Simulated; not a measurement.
# Mg started in the widest void in zincblende MgS, 65 atoms, charge +2, part 2 of 2

PAW.

## (5) Single point with HSE06

Contents of in.yaml:

```yaml
crystal:
  lattice:
    - [11.303065, 0.000000, 0.000000]
    - [0.000000, 11.303065, 0.000000]
    - [0.000000, 0.000000, 11.303065]
  atoms:
    - { symbol: Mg, position: [0.998674, 0.998564, 0.998693] }
    - { symbol: Mg, position: [0.001948, 0.001834, 0.499517] }
    - { symbol: Mg, position: [0.995512, 0.498591, 0.995155] }
    - { symbol: Mg, position: [0.999345, 0.499296, 0.500891] }
    - { symbol: Mg, position: [0.498704, 0.995397, 0.995155] }
    - { symbol: Mg, position: [0.499406, 0.999237, 0.500890] }
    - { symbol: Mg, position: [0.500558, 0.500448, 0.996065] }
    - { symbol: Mg, position: [0.514520, 0.514398, 0.533919] }
    - { symbol: Mg, position: [0.242059, 0.241950, 0.997821] }
    - { symbol: Mg, position: [0.249942, 0.249832, 0.500113] }
    - { symbol: Mg, position: [0.251111, 0.756017, 0.993812] }
    - { symbol: Mg, position: [0.242235, 0.751934, 0.507852] }
    - { symbol: Mg, position: [0.756128, 0.251000, 0.993811] }
    - { symbol: Mg, position: [0.752045, 0.242122, 0.507849] }
    - { symbol: Mg, position: [0.747047, 0.746936, 0.003039] }
    - { symbol: Mg, position: [0.756410, 0.756299, 0.498891] }
    - { symbol: Mg, position: [0.249097, 0.999153, 0.250420] }
    - { symbol: Mg, position: [0.250292, 0.001723, 0.748108] }
    - { symbol: Mg, position: [0.216276, 0.513797, 0.235905] }
    - { symbol: Mg, position: [0.249277, 0.499353, 0.750613] }
    - { symbol: Mg, position: [0.754697, 0.995491, 0.251199] }
    - { symbol: Mg, position: [0.751246, 0.998757, 0.751150] }
    - { symbol: Mg, position: [0.754246, 0.500573, 0.249418] }
    - { symbol: Mg, position: [0.754822, 0.498723, 0.754698] }
    - { symbol: Mg, position: [0.999266, 0.248987, 0.250420] }
    - { symbol: Mg, position: [0.001833, 0.250181, 0.748106] }
    - { symbol: Mg, position: [0.995600, 0.754586, 0.251197] }
    - { symbol: Mg, position: [0.998868, 0.751134, 0.751151] }
    - { symbol: Mg, position: [0.513896, 0.216164, 0.235891] }
    - { symbol: Mg, position: [0.499464, 0.249165, 0.750615] }
    - { symbol: Mg, position: [0.500686, 0.754134, 0.249420] }
    - { symbol: Mg, position: [0.498833, 0.754711, 0.754695] }
    - { symbol: Mg, position: [0.434472, 0.434360, 0.315794] }
    - { symbol: S, position: [0.122462, 0.122351, 0.127640] }
    - { symbol: S, position: [0.127489, 0.127377, 0.622617] }
    - { symbol: S, position: [0.112588, 0.638694, 0.111073] }
    - { symbol: S, position: [0.122607, 0.622178, 0.627521] }
    - { symbol: S, position: [0.638806, 0.112476, 0.111072] }
    - { symbol: S, position: [0.622289, 0.122497, 0.627521] }
    - { symbol: S, position: [0.619619, 0.619508, 0.130564] }
    - { symbol: S, position: [0.639418, 0.639306, 0.637875] }
    - { symbol: S, position: [0.372444, 0.372337, 0.128676] }
    - { symbol: S, position: [0.377613, 0.377500, 0.621135] }
    - { symbol: S, position: [0.374637, 0.875524, 0.125563] }
    - { symbol: S, position: [0.374678, 0.873855, 0.624225] }
    - { symbol: S, position: [0.875636, 0.374525, 0.125562] }
    - { symbol: S, position: [0.873963, 0.374567, 0.624225] }
    - { symbol: S, position: [0.873616, 0.873507, 0.123214] }
    - { symbol: S, position: [0.878776, 0.878665, 0.624915] }
    - { symbol: S, position: [0.377292, 0.128581, 0.372670] }
    - { symbol: S, position: [0.374641, 0.125894, 0.875954] }
    - { symbol: S, position: [0.372738, 0.621496, 0.377493] }
    - { symbol: S, position: [0.374664, 0.624268, 0.874542] }
    - { symbol: S, position: [0.873996, 0.125932, 0.375468] }
    - { symbol: S, position: [0.878554, 0.125133, 0.871524] }
    - { symbol: S, position: [0.875722, 0.624365, 0.375591] }
    - { symbol: S, position: [0.873742, 0.627029, 0.876520] }
    - { symbol: S, position: [0.128690, 0.377182, 0.372672] }
    - { symbol: S, position: [0.126006, 0.374529, 0.875950] }
    - { symbol: S, position: [0.126044, 0.873882, 0.375467] }
    - { symbol: S, position: [0.125244, 0.878443, 0.871525] }
    - { symbol: S, position: [0.621608, 0.372624, 0.377489] }
    - { symbol: S, position: [0.624378, 0.374554, 0.874544] }
    - { symbol: S, position: [0.624475, 0.875612, 0.375592] }
    - { symbol: S, position: [0.627141, 0.873628, 0.876517] }
  symmetry: { detect: false }
kpoints:
  mp_grid: { grid: [1, 1, 1], shift: [0.25, 0.25, 0.25] }
hamiltonian:
  xc: hse06
total_charge: 2
scf:
  occupations: { method: fermi_dirac, width: 0.01 }
output:
  forces: true
  eigenvalues: true
  populations: true
  charged_corrections: { epsilon: 8 }
  eigenstates: { kpoints: [[0.25, 0.25, 0.25]], e_range: [-6.0, 6.0], localisation: true }
```

Run with:

```console
$ dft run in.yaml --threads 8 --pin off --max-ram 118750MiB --runs-dir r --events-out ev --progress --plain --backend cuda --devices 0, --max-vram 170GiB
```

From the report of the run (the log itself wasn't saved):

| item | value |
| --- | --- |
| plane waves | 28257 |
| k points | 1 |
| bands | 325 |
| electrons | 520 |
| SCF iterations | 17 |
| outer exchange loops | 2 |
| free energy (eV) | -92484.5910 |
| E at zero smearing (eV) | -92484.5910 |
| Fermi energy (eV) | 4.943 |
| largest force (eV/Å) | 0.115 on atom 41 |
| monopole term (eV) | 0.904 |

Run time: 17 s. Hardware: 1 × NVIDIA GB200 with 8 threads of Arm Neoverse-V2, shared host; peak host memory 3.8 GiB.

At the single k point (¼, ¼, ¼) the filled levels end at 2.574 eV and the empty ones begin at 7.312 eV, a spacing of 4.74 eV. This point lies off Γ, so the spacing can exceed the gap by much.

Frontier states and how far they spread:

| level (eV) | spin | filling | atoms sharing it | main element | its share | largest atom |
| --- | --- | --- | --- | --- | --- | --- |
| -0.26 | both | 2.00 | 29.3 | S | 0.84 | – |
| -0.23 | both | 2.00 | 21.2 | S | 0.83 | – |
| -0.12 | both | 2.00 | 25.0 | S | 0.85 | – |
| -0.12 | both | 2.00 | 31.5 | S | 0.85 | – |
| -0.10 | both | 2.00 | 26.3 | S | 0.85 | – |
| -0.02 | both | 2.00 | 35.0 | S | 0.86 | – |
| 0.00 | both | 2.00 | 32.8 | S | 0.86 | – |
| 4.74 | both | 0.00 | 12.2 | Mg | 0.60 | Mg33 (0.25) |

## (6) Outcome

The summary covers parts 1 to 2.

```
                   level         time  top filled to lowest empty (eV)
      PBEsol, relaxation  3.8 s (GPU)                             3.77
                   HSE06   16 s (GPU)                             4.95
HSE06, at the band's top   17 s (GPU)                             4.74
```

| quantity | value |
| --- | --- |
| relaxation | 5 recorded steps, 3.44 eV gained |
| largest shift | 0.39 Å (Mg19) |
| barrier forwards, backwards | 0.69, 1.07 eV |
| jump | Mg by 2.44 Å |
| band iterations | 4 |
| top less start by HSE06 | 0.66 eV |

**What this shows.** The relaxation lowers the energy by 3.44 eV; the largest shift is 0.39 Å (Mg19). The PBEsol barrier is 0.69 eV forwards and 1.07 eV back, about 27 times kT at 300 K, without charge corrections. The cell's size and k points aren't converged for it. The top is a first-order saddle. On the same two geometries HSE06 gives 0.66 eV. At the same k points, PBEsol gives a spacing 1.18 eV smaller than the 4.95 eV of HSE06. In a defect cell this spacing can involve defect levels, so it need not be the gap.
